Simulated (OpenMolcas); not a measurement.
# CH3AlF2 (SMILES [CH3][Al]([F])[F]), step by step

We compute a series of 8 runs (HF/def2-SVPD, CASSCF(2,2)/def2-SVPD, CASPT2(2,2)/def2-SVPD, CASPT2[IPEA 0](2,2)/def2-SVPD, SC-NEVPT2(2,2)/def2-SVPD, PC-NEVPT2(2,2)/def2-SVPD, MC-PDFT[tPBE](2,2)/def2-SVPD, MC-PDFT[ftPBE](2,2)/def2-SVPD) of CH3AlF2. 

The results are computed with OpenMolcas 26.06.

1 further run of the same task is left out (set aside as unsound or not needed).

## Step 1: The structure to begin with

CH3AlF2: 7 atoms, total charge 0, spin state singlet. SMILES: `[CH3][Al]([F])[F]`. The C1–H6 distance was set to 1.968 Å, away from the relaxed value. At this shape a bond of the SMILES string is far longer than usual.

Bond lengths: C1–Al2 1.926 Å, Al2–F3 1.644 Å, Al2–F4 1.644 Å, C1–H5 1.091 Å, C1–H7 1.093 Å. Angles: C1–Al2–F3 121.5°, C1–Al2–F4 122.4°, F3–Al2–F4 116.1°, Al2–C1–H5 111.8°, Al2–C1–H7 110.6°, H5–C1–H7 108.4°.

## Step 2: The energy at HF/def2-SVPD (RICD fitting) (run 1)

step1.inp

```
* CH3AlF2 Hartree-Fock
&GATEWAY
BasLib=$CurrDir
Coord
7
bohr
C      0.00421976     0.71626856    -1.78715179
Al     1.03733303    -2.65141236    -0.87214640
F      3.34298788    -3.14897725     1.14986055
F     -0.31665574    -5.18629099    -2.05152448
H     -1.54951306     0.69756027    -3.14284131
H     -1.08356896     2.61632582     1.21906232
H      1.58157415     1.76128711    -2.61768642
Basis=def2-SVPD
Group=NoSym
RICD
&SEWARD
&SCF
PrOrbitals=1 1
```

The basis set def2-SVPD is read from a file made from the Basis Set Exchange's data (not shown).

Started as:

```console
export MOLCAS_MEM=1860
pymolcas step1.inp > step1.log
```

What it wrote:

```text
--- Start Module: gateway ---
[...]
--- Stop Module: gateway /rc=_RC_ALL_IS_WELL_ ---
--- Start Module: seward ---
[...]
      Basis functions          114
--- Stop Module: seward /rc=_RC_ALL_IS_WELL_ ---
--- Start Module: scf ---
[...]
       Convergence after  11 Iterations
[...]
::    Total SCF energy                               -480.1868411935
[...]
      Total spin, S                                     0.0000000000
[...]
      Total electronic charge=   40.000000
      Total            charge=   -0.000000
[...]
      Dipole Moment (debye):
      Origin of the operator (angstrom)=    0.5588   -1.4300   -0.4411
                   X= -3.5059E-01               Y=  1.5925E+00               Z= -1.5080E+00           Total=  2.2210E+00
      Quadrupole Moment (debye*angstrom):
[...]
--- Stop Module: scf /rc=_RC_ALL_IS_WELL_ ---
[...]
```

Run time: 2.7 s. Hardware: 1 thread of Intel Xeon 6975P-C (Granite Rapids), shared host; peak memory 0.089 GiB.

## Step 3: The energy at CASSCF(2,2)/def2-SVPD (RICD fitting) (run 2)

step2.inp

```
&gateway
  baslib=$CurrDir
  coord
  7
  bohr
  C      0.00421976     0.71626856    -1.78715179
  Al     1.03733303    -2.65141236    -0.87214640
  F      3.34298788    -3.14897725     1.14986055
  F     -0.31665574    -5.18629099    -2.05152448
  H     -1.54951306     0.69756027    -3.14284131
  H     -1.08356896     2.61632582     1.21906232
  H      1.58157415     1.76128711    -2.61768642
  basis=def2-SVPD
  group=NoSym
  ricd

&seward

&rasscf
  fileorb=$CurrDir/step1.ScfOrb
  spin=1
  nactel=2 0 0
  inactive=19
  ras2=2
  orblisting=Nothing
```

The basis set def2-SVPD is read from a file made from the Basis Set Exchange's data (not shown).

Started as:

```console
export MOLCAS_MEM=1860
pymolcas step2.inp > step2.log
```

What it wrote:

```text
--- Start Module: gateway ---
[...]
--- Stop Module: gateway /rc=_RC_ALL_IS_WELL_ ---
--- Start Module: seward ---
[...]
      Basis functions          114
--- Stop Module: seward /rc=_RC_ALL_IS_WELL_ ---
--- Start Module: rasscf ---
[...]
      Number of active orbitals                  2
[...]
      Spin quantum number                      0.0
[...]
      Active orbitals                            2
[...]
      Number of CSFs                             3
[...]
      Number of root(s) required                 1
[...]
      Convergence after 13 iterations
[...]
      printout of CI-coefficients larger than  0.05 for root  1
      energy=    -480.236318
      conf/sym  11     Coeff  Weight
             1  20   0.95145 0.90525
             3  02  -0.30781 0.09475
      Natural orbitals and occupation numbers for root  1
      sym 1:   1.810508   0.189492
      ************************************************************************************************************************
      *                                                    Final results                                                     *
[...]
::    RASSCF root number  1 Total energy:   -480.23631807
[...]
      Total electronic charge=   40.000000
      Total            charge=   -0.000000
[...]
      Dipole Moment (debye):
      Origin of the operator (angstrom)=    0.5588   -1.4300   -0.4411
                   X= -4.4845E-01               Y=  1.7720E+00               Z= -1.2399E+00           Total=  2.2087E+00
      Quadrupole Moment (debye*angstrom):
[...]
--- Stop Module: rasscf /rc=_RC_ALL_IS_WELL_ ---
[...]
```

Wall time 4.5 s (1 thread of Intel Xeon 6975P-C (Granite Rapids), shared host); peak memory 0.089 GiB.

Runs 3 to 7 aren't shown in full; the table further down has their settings and results.

## Step 4: The energy at MC-PDFT[ftPBE](2,2)/def2-SVPD (RICD fitting) (run 8)

step8.input

```
* CH3AlF2 MC-PDFT
>>> EXPORT MOLCAS_PRINT=2

&GATEWAY
 BASLIB=$CurrDir
 COORD
 7
 bohr
 C      0.00421976     0.71626856    -1.78715179
 Al     1.03733303    -2.65141236    -0.87214640
 F      3.34298788    -3.14897725     1.14986055
 F     -0.31665574    -5.18629099    -2.05152448
 H     -1.54951306     0.69756027    -3.14284131
 H     -1.08356896     2.61632582     1.21906232
 H      1.58157415     1.76128711    -2.61768642
 BASIS=def2-SVPD
 GROUP=NoSym
 RICD

&SEWARD

&RASSCF
 FILEORB=$CurrDir/step2.RasOrb
 SPIN=1
 NACTEL=2 0 0
 INACTIVE=19
 RAS2=2
 ORBLISTING=Nothing

&MCPDFT
 KSDFT=FT:PBE
```

The basis set def2-SVPD is read from a file made from the Basis Set Exchange's data (not shown).

Started as:

```console
export MOLCAS_MEM=1860
pymolcas step8.input > step8.log
```

What it wrote:

```text
--- Start Module: gateway ---
[...]
--- Stop Module: gateway /rc=_RC_ALL_IS_WELL_ ---
[...]
      Basis functions          114
[...]
--- Start Module: rasscf ---
[...]
      Number of active orbitals                  2
[...]
      Spin quantum number                      0.0
[...]
      Active orbitals                            2
[...]
      Number of CSFs                             3
[...]
      Number of root(s) required                 1
[...]
      Convergence after  4 iterations
[...]
      printout of CI-coefficients larger than  0.05 for root  1
      energy=    -480.236318
      conf/sym  11     Coeff  Weight
             1  20   0.95145 0.90525
             3  02  -0.30781 0.09475
      Natural orbitals and occupation numbers for root  1
      sym 1:   1.810508   0.189492
      ************************************************************************************************************************
      *                                                    Final results                                                     *
[...]
::    RASSCF root number  1 Total energy:   -480.23631807
[...]
      Total electronic charge=   40.000000
      Total            charge=   -0.000000
[...]
      Dipole Moment (debye):
      Origin of the operator (angstrom)=    0.5588   -1.4300   -0.4411
                   X= -4.4846E-01               Y=  1.7720E+00               Z= -1.2399E+00           Total=  2.2087E+00
      Quadrupole Moment (debye*angstrom):
[...]
--- Stop Module: rasscf /rc=_RC_ALL_IS_WELL_ ---
[...]
--- Start Module: mcpdft ---
[...]
 ###    WARNING: Deprecation warning: KSDF should be replaced                ###
 ###    with FUNC keyword                                                    ###
 ###############################################################################
[...]
::    MCPDFT root number  1 Total energy:   -481.55366569
--- Stop Module: mcpdft /rc=_RC_ALL_IS_WELL_ ---
[...]
```

Wall time 3.9 s (1 thread of Intel Xeon 6975P-C (Granite Rapids), shared host); peak memory 0.089 GiB.

## Step 5: Overview of the runs

| run | level | active rule | inactive | energy (Eh) | dipole moment (D) of the reference | wall time |
| --- | --- | --- | --- | --- | --- | --- |
| 1 | HF/def2-SVPD (RICD fitting) | – | – | -480.186841 | 2.22 | 2.7 s |
| 2 | CASSCF(2,2)/def2-SVPD (RICD fitting) | frontier window | 19 | -480.236318 | 2.21 | 4.5 s |
| 3 | CASPT2(2,2)/def2-SVPD (RICD fitting) | frontier window | 19 | -480.822362 | 2.21 | 4.2 s |
| 4 | CASPT2[IPEA 0](2,2)/def2-SVPD (RICD fitting) | frontier window | 19 | -480.824089 | 2.21 | 4.2 s |
| 5 | SC-NEVPT2(2,2)/def2-SVPD (RICD fitting) | frontier window | 19 | -480.820518 | 2.21 | 3.9 s |
| 6 | PC-NEVPT2(2,2)/def2-SVPD (RICD fitting) | frontier window | 19 | -480.820583 | 2.21 | 3.9 s |
| 7 | MC-PDFT[tPBE](2,2)/def2-SVPD (RICD fitting) | frontier window | 19 | -481.410282 | 2.21 | 3.9 s |
| 8 | MC-PDFT[ftPBE](2,2)/def2-SVPD (RICD fitting) | frontier window | 19 | -481.553666 | 2.21 | 3.9 s |

## Step 6: Summary of results

```
                                                            quantity          value
                  run 8, MC-PDFT[ftPBE](2,2)/def2-SVPD: total energy  -481.55367 Eh
run 8, MC-PDFT[ftPBE](2,2)/def2-SVPD: dipole moment (CASSCF density)         2.21 D
```

**Reading.** Below the HF energy at the same shape and in the same basis (def2-SVPD): CASSCF(2,2) -49.5 mEh; CASPT2(2,2) -635.5 mEh; CASPT2[IPEA 0](2,2) -637.2 mEh; SC-NEVPT2(2,2) -633.7 mEh; PC-NEVPT2(2,2) -633.7 mEh. All runs together took 31 s, the longest 4.5 s.
